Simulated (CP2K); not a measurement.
# CH5BClNO (SMILES NB(Cl)CO) at BLYP-D3(BJ)/DZVP-MOLOPT-SR-GTH (core potential)

What is the vertical ionisation energy of CH5BClNO at BLYP-D3(BJ)/DZVP-MOLOPT-SR-GTH (core potential)? 

Program for the calculation: CP2K 2026.2.

1 further run of the same task is left out (set aside as unsound or not needed).

## (1) The system as given

CH5BClNO has 10 atoms, charge 0, and is taken as a singlet. As SMILES, `NB(Cl)CO`. The shape is that of a PBE0-D4/def2-TZVP optimisation. This is a higher conformer, about 10 kJ/mol above the lowest found by a separate search.

Bond lengths: N1–B2 1.386 Å, B2–Cl3 1.784 Å, B2–C4 1.577 Å, C4–O5 1.413 Å, N1–H6 1.005 Å, N1–H7 1.006 Å, C4–H8 1.096 Å, C4–H9 1.105 Å, O5–H10 0.962 Å. Some angles: N1–B2–Cl3 118.3°, N1–B2–C4 123.5°, Cl3–B2–C4 118.2°, B2–C4–O5 116.0°, B2–N1–H6 123.2°, B2–N1–H7 122.4°, B2–C4–H8 109.8°, B2–C4–H9 107.4°, O5–C4–H8 107.3°, O5–C4–H9 110.4°.

## (2) A single-point energy at BLYP-D3(BJ)/DZVP-MOLOPT-SR-GTH (core potential)

The input, molecule.xyz:

```xyz
10

N     -1.481300     0.770100     0.263800
B     -0.131200     0.458300     0.272600
Cl     0.978400     1.531400     1.166200
C      0.484800    -0.764800    -0.509200
O      1.724500    -1.243900    -0.030200
H     -1.860400     1.585400     0.713900
H     -2.164100     0.196600    -0.201200
H     -0.217400    -1.606600    -0.495200
H      0.570000    -0.469000    -1.570200
H      2.179800    -0.508700     0.392200
```

The input, gas.inp:

```
&force_eval
   method QUICKSTEP
   &dft
      basis_set_file_name BASIS_MOLOPT
      potential_file_name GTH_POTENTIALS
      charge 0
      multiplicity 1
      &qs
         method GPW
         eps_default 1.0E-10
      &end qs
      # plane-wave cutoff in Ry
      &mgrid
         cutoff 400
         rel_cutoff 50
         ngrids 4
      &end mgrid
      # isolated system
      &poisson
         periodic NONE
         poisson_solver MULTIPOLE
      &end poisson
      # SCF settings
      &scf
         scf_guess ATOMIC
         eps_scf 1.0E-06
         max_scf 80
         added_mos 3
         &diagonalization
            algorithm STANDARD
         &end diagonalization
         &mixing
            method BROYDEN_MIXING
            alpha 0.3
            nbuffer 8
         &end mixing
      &end scf
      &xc
         &xc_functional BLYP
         &end xc_functional
         &vdw_potential
            potential_type PAIR_POTENTIAL
            &pair_potential
               type DFTD3(BJ)
               parameter_file_name dftd3.dat
               reference_functional BLYP
               r_cutoff 15
            &end pair_potential
         &end vdw_potential
      &end xc
      &print
         &moments
            periodic F
            reference COM
            max_moment 1
         &end moments
         &mo ON
            energies T
            occupation_numbers T
            ndigits 6
            &each
               qs_scf 0
            &end each
            add_last NUMERIC
         &end mo
         &hirshfeld OFF
         &end hirshfeld
      &end print
   &end dft
   # structure
   &subsys
      # vacuum box
      &cell
         abc [angstrom] 11.3 10.2 9.7
         periodic NONE
      &end cell
      &topology
         coord_file_name molecule.xyz
         coord_file_format XYZ
         &center_coordinates
         &end center_coordinates
      &end topology
      &kind N
         basis_set DZVP-MOLOPT-SR-GTH-q5
         potential GTH-BLYP-q5
      &end kind
      &kind B
         basis_set DZVP-MOLOPT-SR-GTH-q3
         potential GTH-BLYP-q3
      &end kind
      &kind Cl
         basis_set DZVP-MOLOPT-SR-GTH-q7
         potential GTH-BLYP-q7
      &end kind
      &kind C
         basis_set DZVP-MOLOPT-SR-GTH-q4
         potential GTH-BLYP-q4
      &end kind
      &kind O
         basis_set DZVP-MOLOPT-SR-GTH-q6
         potential GTH-BLYP-q6
      &end kind
      &kind H
         basis_set DZVP-MOLOPT-SR-GTH-q1
         potential GTH-BLYP-q1
      &end kind
   &end subsys
&end force_eval
&global
   project_name gas
   run_type ENERGY
   print_level MEDIUM
&end global
```

On the command line:

```bash
OMP_NUM_THREADS=1 cp2k.psmp -i gas.inp -o gas.out
```

Output, shortened:

```text
CP2K| version string:                                       CP2K version 2026.2
[...]
 GLOBAL| Method name                                                        CP2K
[...]
 GLOBAL| Run type                                                         ENERGY
[...]
 DFT| Spin restricted Kohn-Sham (RKS) calculation                            RKS
 DFT| Multiplicity                                                             1
[...]
 DFT| Charge                                                                   0
[...]
 FUNCTIONAL| BECKE88:
 FUNCTIONAL| LYP:
[...]
 QS| Method:                                                                 GPW
[...]
 QS| Density cutoff [a.u.]:                                                200.0
[...]
 QS| Relative density cutoff [a.u.]:                                        25.0
[...]
                             - Atoms:                                         10
[...]
                             - Spherical basis functions:                     90
[...]
 Number of electrons:                                                         30
[...]
     1 NoMix/Diag. 0.30E+00    1.0     1.25568639       -51.7347342603 -5.17E+01
[...]
    23 Broy./Diag. 0.30E+00    1.3     0.00000063       -52.4079121994  1.45E-05
  *** SCF run converged in    23 steps ***
[...]
  Overlap energy of the core charge distribution:               0.00000253319908
  Self energy of the core charge distribution:               -126.75504652706064
  Core Hamiltonian energy:                                     36.04874532624904
  Hartree energy:                                              51.84444110638052
  Exchange-correlation energy:                                -13.53021649923673
  Dispersion energy:                                           -0.01583813898127
  Total energy:                                               -52.40791219944999
[...]
                     Mulliken Population Analysis
 #  Atom  Element  Kind  Atomic population                           Net charge
       1     N        1          5.049454                             -0.049454
       2     B        2          2.861932                              0.138068
       3     Cl       3          7.172949                             -0.172949
       4     C        4          4.145067                             -0.145067
       5     O        5          6.238614                             -0.238614
       6     H        6          0.894239                              0.105761
       7     H        6          0.900088                              0.099912
       8     H        6          0.931004                              0.068996
       9     H        6          0.928707                              0.071293
      10     H        6          0.877945                              0.122055
 # Total charge                             30.000000                 -0.000000
[...]
  Dipole moment [Debye]
    X= -0.3026222E+01 Y=  0.1177561E+01 Z= -0.4811155E+00  Total=      3.2827038
 ENERGY| Total FORCE_EVAL ( QS ) energy [hartree]            -52.407912199449989
[...]
```

Run time: 31 s. Hardware: 1 thread of Arm Neoverse V1, shared host; peak memory 1.5 GiB.

## (3) The doublet cation

The input, calc.inp:

```
&GLOBAL
  PROJECT_NAME calc
  RUN_TYPE ENERGY
  PRINT_LEVEL MEDIUM
&END GLOBAL

&FORCE_EVAL
  METHOD QS
  &DFT
    BASIS_SET_FILE_NAME BASIS_MOLOPT
    POTENTIAL_FILE_NAME GTH_POTENTIALS
    CHARGE 1
    MULTIPLICITY 2
    UNRESTRICTED_KOHN_SHAM T
    &QS
      METHOD GPW
      EPS_DEFAULT 1.0E-10
    &END QS
    &MGRID
      CUTOFF 400
      REL_CUTOFF 50
      NGRIDS 4
    &END MGRID
    &POISSON
      PERIODIC NONE
      POISSON_SOLVER MULTIPOLE
    &END POISSON
    &SCF
      SCF_GUESS ATOMIC
      EPS_SCF 1.0E-05
      MAX_SCF 40
      &OT ON
        MINIMIZER DIIS
        PRECONDITIONER FULL_ALL
      &END OT
      &OUTER_SCF
        EPS_SCF 1.0E-05
        MAX_SCF 2
      &END OUTER_SCF
    &END SCF
    &XC
      &XC_FUNCTIONAL BLYP
      &END XC_FUNCTIONAL
      &VDW_POTENTIAL
        POTENTIAL_TYPE PAIR_POTENTIAL
        &PAIR_POTENTIAL
          TYPE DFTD3(BJ)
          PARAMETER_FILE_NAME dftd3.dat
          REFERENCE_FUNCTIONAL BLYP
          R_CUTOFF 15
        &END PAIR_POTENTIAL
      &END VDW_POTENTIAL
    &END XC
    &PRINT
      &MOMENTS
        PERIODIC F
        REFERENCE COM
        MAX_MOMENT 1
      &END MOMENTS
      &MO_CUBES
        NLUMO 2
        NHOMO -1
        WRITE_CUBE F
      &END MO_CUBES
      &HIRSHFELD OFF
      &END HIRSHFELD
    &END PRINT
  &END DFT
  &SUBSYS
    &CELL
      ABC [angstrom] 11.3 10.2 9.7
      PERIODIC NONE
    &END CELL
    &COORD
      SCALED T
      N    0.36821681   0.57653922   0.54802062
      B    0.48769469   0.54597059   0.54892784
      Cl   0.58588938   0.65117647   0.64105155
      C    0.54220796   0.42605882   0.46832990
      O    0.65191593   0.37908824   0.51771134
      H    0.33466814   0.65647059   0.59442268
      H    0.30779204   0.52031373   0.50008247
      H    0.48006637   0.34352941   0.46977320
      H    0.54974779   0.45505882   0.35894845
      H    0.69220796   0.45116667   0.56125773
    &END COORD
    &KIND N
      BASIS_SET DZVP-MOLOPT-SR-GTH-q5
      POTENTIAL GTH-BLYP-q5
    &END KIND
    &KIND B
      BASIS_SET DZVP-MOLOPT-SR-GTH-q3
      POTENTIAL GTH-BLYP-q3
    &END KIND
    &KIND Cl
      BASIS_SET DZVP-MOLOPT-SR-GTH-q7
      POTENTIAL GTH-BLYP-q7
    &END KIND
    &KIND C
      BASIS_SET DZVP-MOLOPT-SR-GTH-q4
      POTENTIAL GTH-BLYP-q4
    &END KIND
    &KIND O
      BASIS_SET DZVP-MOLOPT-SR-GTH-q6
      POTENTIAL GTH-BLYP-q6
    &END KIND
    &KIND H
      BASIS_SET DZVP-MOLOPT-SR-GTH-q1
      POTENTIAL GTH-BLYP-q1
    &END KIND
  &END SUBSYS
&END FORCE_EVAL
```

On the command line:

```bash
OMP_NUM_THREADS=1 cp2k.psmp -i calc.inp -o calc.out
```

Output, shortened:

```text
CP2K| version string:                                       CP2K version 2026.2
[...]
 GLOBAL| Method name                                                        CP2K
[...]
 GLOBAL| Run type                                                         ENERGY
[...]
 DFT| Spin unrestricted (spin-polarized) Kohn-Sham calculation               UKS
 DFT| Multiplicity                                                             2
[...]
 DFT| Charge                                                                   1
[...]
 FUNCTIONAL| BECKE88:
 FUNCTIONAL| LYP:
[...]
 QS| Method:                                                                 GPW
[...]
 QS| Density cutoff [a.u.]:                                                200.0
[...]
 QS| Relative density cutoff [a.u.]:                                        25.0
[...]
                             - Atoms:                                         10
[...]
                             - Spherical basis functions:                     90
[...]
 Number of electrons:                                                         15
[...]
     1 OT DIIS     0.15E+00    2.0     0.09679209       -49.1640065754 -4.92E+01
[...]
    37 OT DIIS     0.15E+00    2.3     0.00000993       -52.0682819578 -2.65E-07
  *** SCF run converged in    37 steps ***
[...]
  Overlap energy of the core charge distribution:               0.00000253319760
  Self energy of the core charge distribution:               -126.75504652706064
  Core Hamiltonian energy:                                     35.63445053762445
  Hartree energy:                                              52.23165322794600
  Exchange-correlation energy:                                -13.16350359059437
  Dispersion energy:                                           -0.01583813892868
  Total energy:                                               -52.06828195781564
[...]
  Dipole moment [Debye]
    X= -0.3386131E+01 Y= -0.8202948E+00 Z= -0.1993871E+01  Total=      4.0142604
[...]
 HOMO - LUMO gap [eV] :    0.344482
 ENERGY| Total FORCE_EVAL ( QS ) energy [hartree]            -52.068281957815643
[...]
```

Run time: 86 s. Hardware: 1 thread of Arm Neoverse V1, shared host; peak memory 1.1 GiB.

## (4) Results

Level: BLYP-D3(BJ)/DZVP-MOLOPT-SR-GTH (core potential).

| quantity | value |
| --- | --- |
| singlet CH5BClNO: total energy | -52.40791 Eh |
| singlet CH5BClNO: dipole moment | 3.28 D |
| singlet CH5BClNO: HOMO energy | -5.77 eV |
| singlet CH5BClNO: LUMO energy | -0.39 eV |
| singlet CH5BClNO: HOMO–LUMO gap | 5.38 eV |
| singlet CH5BClNO: dispersion energy | -41.58 kJ/mol |
| doublet cation: total energy | -52.06828 Eh |
| doublet cation: HOMO energy (highest over α and β) | -12.72 eV |
| doublet cation: LUMO energy (lowest over α and β) | -12.37 eV |
| doublet cation: dispersion energy | -41.58 kJ/mol |
| doublet cation: ⟨S²⟩ | 0.755 |
| vertical ionisation energy (to the doublet cation) | 9.242 eV |

The vertical ionisation energy comes to 9.24 eV (892 kJ/mol). −ε(HOMO) before ionisation, 5.77 eV, is 3.47 eV below this ionisation energy.
